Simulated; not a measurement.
**MgTe2: from a guess to a relaxed structure**

The task: take a trial cell of MgTe2 to zero force and stress.

Method: DFT PBE, scalar-relativistic, plane waves, PAW.

### Step 1. Starting point

Symmetry: P4/mbm, No. 127, tetragonal system. The conventional cell has a = 5.720 Å, b = 5.720 Å, c = 5.227 Å, α = 90.00°, β = 90.00°, γ = 90.00°. Mg (site symmetry 4/m) has 8 Te at 3.31 Å as nearest neighbours. Around Te (site symmetry m2m) lie 4 Te at 2.87 Å and 4 Mg at 3.31 Å.

Coordinates:

```
CELL_PARAMETERS angstrom
5.71994 0.00000 0.00000
0.00000 5.71994 0.00000
0.00000 0.00000 5.22670
ATOMIC_POSITIONS crystal
Mg 0.00000 0.00000 0.50000
Mg 0.50000 0.50000 0.50000
Te 0.27145 0.77145 0.00000
Te 0.72855 0.22855 0.00000
Te 0.22855 0.27145 0.00000
Te 0.77145 0.72855 0.00000
```

A structure generator made this guess: random cell by space group and Wyckoff sites (P4/mbm, No. 127). Its size is a rough estimate.

### Step 2. The guess as it stands, on a coarse mesh

The input, input.yaml:

```yaml
crystal:
  lattice:
    - [5.71993972, 0.0, 0.0]
    - [0.0, 5.71993972, 0.0]
    - [0.0, 0.0, 5.22669817]
  atoms:
    - { symbol: Mg, position: [0.0, 0.0, 0.5] }
    - { symbol: Mg, position: [0.5, 0.5, 0.5] }
    - { symbol: Te, position: [0.27144758, 0.77144758, 0.0] }
    - { symbol: Te, position: [0.72855242, 0.22855242, 0.0] }
    - { symbol: Te, position: [0.22855242, 0.27144758, 0.0] }
    - { symbol: Te, position: [0.77144758, 0.72855242, 0.0] }
basis:
  ecutwfc: 420
kpoints:
  mp_grid: { grid: [4, 4, 4] }
hamiltonian:
  xc: pbe
scf:
  occupations: { method: gaussian, width: 0.1 }
  lower_state_search: "off"
output:
  forces: true
  stress: true
  eigenvalues: true
```

Started as:

```bash
dft run input.yaml --threads 1 --pin off --max-ram 2560MiB --backend cpu --events-out ev --progress --plain --runs-dir out
```

Further runs follow: coarse relaxation; relaxation on the finer mesh.

Before running it: what results should come out? Wanted: conventional cell; volume; energy over the elements; gap on the mesh.

As calculated:

| quantity | value |
| --- | --- |
| symmetry at the end (tolerance 0.05 Å) | space group P4/mmm (No. 123) |
| conventional cell | a = 4.687 Å, b = 4.687 Å, c = 4.173 Å, α = 90.00°, β = 90.00°, γ = 90.00° |
| volume | 30.55 Å³/atom |
| energy over the elements | -0.27 eV/atom |
| gap on the mesh | none (metal) |

The symmetry goes from space group P4/mbm (No. 127) to space group P4/mmm (No. 123), and the volume per atom grows by 7.2 % from the first guess. It lies below the elements, which doesn't yet make it stable: competing phases were not computed in this session. No finished test with a distortion of lower symmetry is shown, so the end may be a saddle point. The runs treat Te without spin-orbit coupling.

Wall times, where recorded: PBE single point (6 atoms), 8.4 s; PBE cell relaxation (2 runs, 3 to 6 atoms), 61 to 98 s each. They ran on one thread of Arm Neoverse V2. This isn't a like-for-like benchmark. The hosts were shared with other jobs. The program was a development build.
